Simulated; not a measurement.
# C2H6AlCl + BF2H2N: a complex and its separated parts

The complex below is one end of an elementary step. How strongly is it bound against its free parts?

The runs use an electronic-structure code, Gaussian basis; PBE0-D4/def2-TZVP structures, single points in def2-TZVPP, no counterpoise correction.

Levels: SPW92, PBE-D4, BLYP-D4, r2SCAN-D4, B97M-V, PBE0-D4, B3LYP-D4, r2SCAN0-D4, BHLYP-D4, CAM-B3LYP-D4, wB97X-V, wB97M-V, B2PLYP, PBE-QIDH, RPA on PBE, Hartree-Fock, MP2, CCSD, CCSD(T).

Cores are frozen in the correlated methods. B3LYP uses VWN-RPA correlation. B2PLYP carries no dispersion term here.

94 further runs of the same task are left out: 94 set aside as unsound or not needed.

## Step 1: Starting geometry

The complex: 16 atoms, charge 0, spin multiplicity 1.

Atoms are counted from 1 here; the program's logs count them from 0.

Bond lengths: Al1–C2 1.958 Å, Al1–C3 1.956 Å, Al1–Cl4 2.155 Å, Al1–N6 2.161 Å, C2–H9 1.096 Å, C2–H10 1.096 Å, C2–H11 1.094 Å, C3–H12 1.096 Å, C3–H13 1.095 Å, C3–H14 1.095 Å, B5–N6 1.445 Å, B5–F7 1.314 Å, B5–F8 1.311 Å, N6–H15 1.015 Å, N6–H16 1.013 Å. Angles: C2–Al1–C3 122.5°, C2–Al1–Cl4 115.1°, C2–Al1–N6 101.8°, C3–Al1–Cl4 115.3°, C3–Al1–N6 100.1°, Cl4–Al1–N6 94.4°, Al1–C2–H9 113.4°, Al1–C2–H10 108.9°, Al1–C2–H11 113.5°, H9–C2–H10 106.1°, H9–C2–H11 108.1°, H10–C2–H11 106.3°, Al1–C3–H12 112.2°, Al1–C3–H13 112.6°, Al1–C3–H14 110.7°, H12–C3–H13 108.0°, H12–C3–H14 106.6°, H13–C3–H14 106.4° and more.

As a file:

| atom | x (Å) | y (Å) | z (Å) |
| --- | --- | --- | --- |
| Al1 | -0.81505 | -0.38000 | -0.09707 |
| C2 | 0.18675 | -1.45680 | 1.19538 |
| C3 | -0.68344 | -0.66465 | -2.02738 |
| Cl4 | -2.72128 | 0.34650 | 0.59883 |
| B5 | 1.30536 | 1.40190 | 0.94782 |
| N6 | 0.16445 | 1.53874 | 0.07211 |
| F7 | 2.47411 | 1.07386 | 0.44402 |
| F8 | 1.17737 | 1.60081 | 2.23781 |
| H9 | 1.24420 | -1.57689 | 0.93494 |
| H10 | -0.23746 | -2.46656 | 1.22034 |
| H11 | 0.12947 | -1.07381 | 2.21859 |
| H12 | 0.35621 | -0.74735 | -2.36323 |
| H13 | -1.16246 | 0.13369 | -2.60339 |
| H14 | -1.18006 | -1.59634 | -2.31662 |
| H15 | -0.60950 | 2.09029 | 0.42827 |
| H16 | 0.37121 | 1.77652 | -0.89055 |

Its parts: C2H6AlCl holds atoms 1, 2, 3, 4, 9, 10, 11, 12, 13, 14; BF2H2N holds atoms 5, 6, 7, 8, 15, 16. Each part counts its atoms afresh in its own runs.

## Step 2: Relaxing C2H6AlCl alone

relax-a/in.yaml reads:

```yaml
crystal:
  periodic: [false, false, false]
  atoms:
    - {symbol: Al, position_ang: [-0.815045, -0.380002, -0.097069]}
    - {symbol: C, position_ang: [0.186749, -1.456799, 1.195378]}
    - {symbol: C, position_ang: [-0.683439, -0.664648, -2.027377]}
    - {symbol: Cl, position_ang: [-2.721284, 0.346499, 0.598831]}
    - {symbol: H, position_ang: [1.244202, -1.576893, 0.934944]}
    - {symbol: H, position_ang: [-0.237457, -2.466564, 1.220342]}
    - {symbol: H, position_ang: [0.129469, -1.073808, 2.218593]}
    - {symbol: H, position_ang: [0.356213, -0.747350, -2.363229]}
    - {symbol: H, position_ang: [-1.162457, 0.133688, -2.603387]}
    - {symbol: H, position_ang: [-1.180056, -1.596345, -2.316616]}
basis:
  gaussian: {orbitals: def2-TZVP}
hamiltonian: {xc: pbe0, dispersion: d4}
relax: {f_tol: 0.005, max_steps: 200}
```

The run is started by

```
> dft run in.yaml --threads 4 --pin off --events-out ev --progress --plain --max-ram 66560MiB --backend cuda --devices 0, --max-vram 37GiB
```

Further steps of the session: Relaxing BF2H2N alone; SPW92/def2-TZVPP; PBE-D4/def2-TZVPP; BLYP-D4/def2-TZVPP; r2SCAN-D4/def2-TZVPP; B97M-V/def2-TZVPP; PBE0-D4/def2-TZVPP; B3LYP-D4/def2-TZVPP; r2SCAN0-D4/def2-TZVPP; BHLYP-D4/def2-TZVPP; CAM-B3LYP-D4/def2-TZVPP; wB97X-V/def2-TZVPP; wB97M-V/def2-TZVPP; B2PLYP/def2-TZVPP; PBE-QIDH/def2-TZVPP; RPA on PBE/def2-TZVPP; CCSD(T)/def2-TZVPP; CCSD(T)/def2-QZVPP; Vibrations of C2H6AlCl; Vibrations of BF2H2N.

What does the calculation give? Wanted: complex less parts, CCSD(T)/def2-TZVPP; with zero-point energy; largest T1 diagnostic.

The runs gave:

| quantity | value |
| --- | --- |
| complex less parts, CCSD(T)/def2-TZVPP | -15.7 kcal/mol |
| with zero-point energy | -14.0 kcal/mol |
| largest T1 diagnostic | 0.011 |

In words: At CCSD(T) the complex lies 15.7 kcal/mol below its parts. The functionals run from wB97X-V, off by -0.1 kcal/mol, to B2PLYP, off by +4.0 kcal/mol, against CCSD(T). By rung, the mean size of the error is: LDA 3.6, GGA 1.5, meta-GGA 0.7, hybrid 0.7, range-separated hybrid 0.4, double hybrid 2.2 kcal/mol. PBE-D4 gives a relative energy 0.6 kcal/mol too high, inside chemical accuracy (1 kcal/mol). No counterpoise was applied, and triple zeta lacks some correlation, so the CCSD(T) reference has a basis error of its own, and close matches with it are partly luck.

Timing: 159 of the runs behind this (inputs of 6 to 16 atoms) took 0.3 s to 3.3 min of wall time each (median 4.7 s), on 4 threads of AMD EPYC 7R13, plus one NVIDIA H100 GPU for 71 of the runs. Among them: BLYP-D4/def2-TZVPP (7 runs), 0.6 to 11 s each on 4 threads, plus one NVIDIA H100 GPU for 3 of the runs; BHLYP-D4/def2-TZVPP (7 runs), 0.9 to 12 s each on 4 threads, plus one NVIDIA H100 GPU for 3 of the runs; r2SCAN-D4/def2-TZVPP (7 runs), 1 to 13 s each on 4 threads, plus one NVIDIA H100 GPU for 3 of the runs; wB97M-V/def2-TZVPP (7 runs), 1.9 to 14 s each on 4 threads, plus one NVIDIA H100 GPU for 3 of the runs; CCSD(T)/def2-TZVPP (7 runs), 7.5 to 26 s each on 4 threads, plus one NVIDIA H100 GPU for 5 of the runs; PBE0-D4/def2-TZVP vibrational analysis (7 runs), 26 s to 2.9 min each on 4 threads, plus one NVIDIA H100 GPU for 5 of the runs. This isn't a like-for-like benchmark. The hosts and some GPUs were shared, and the program was a development build.
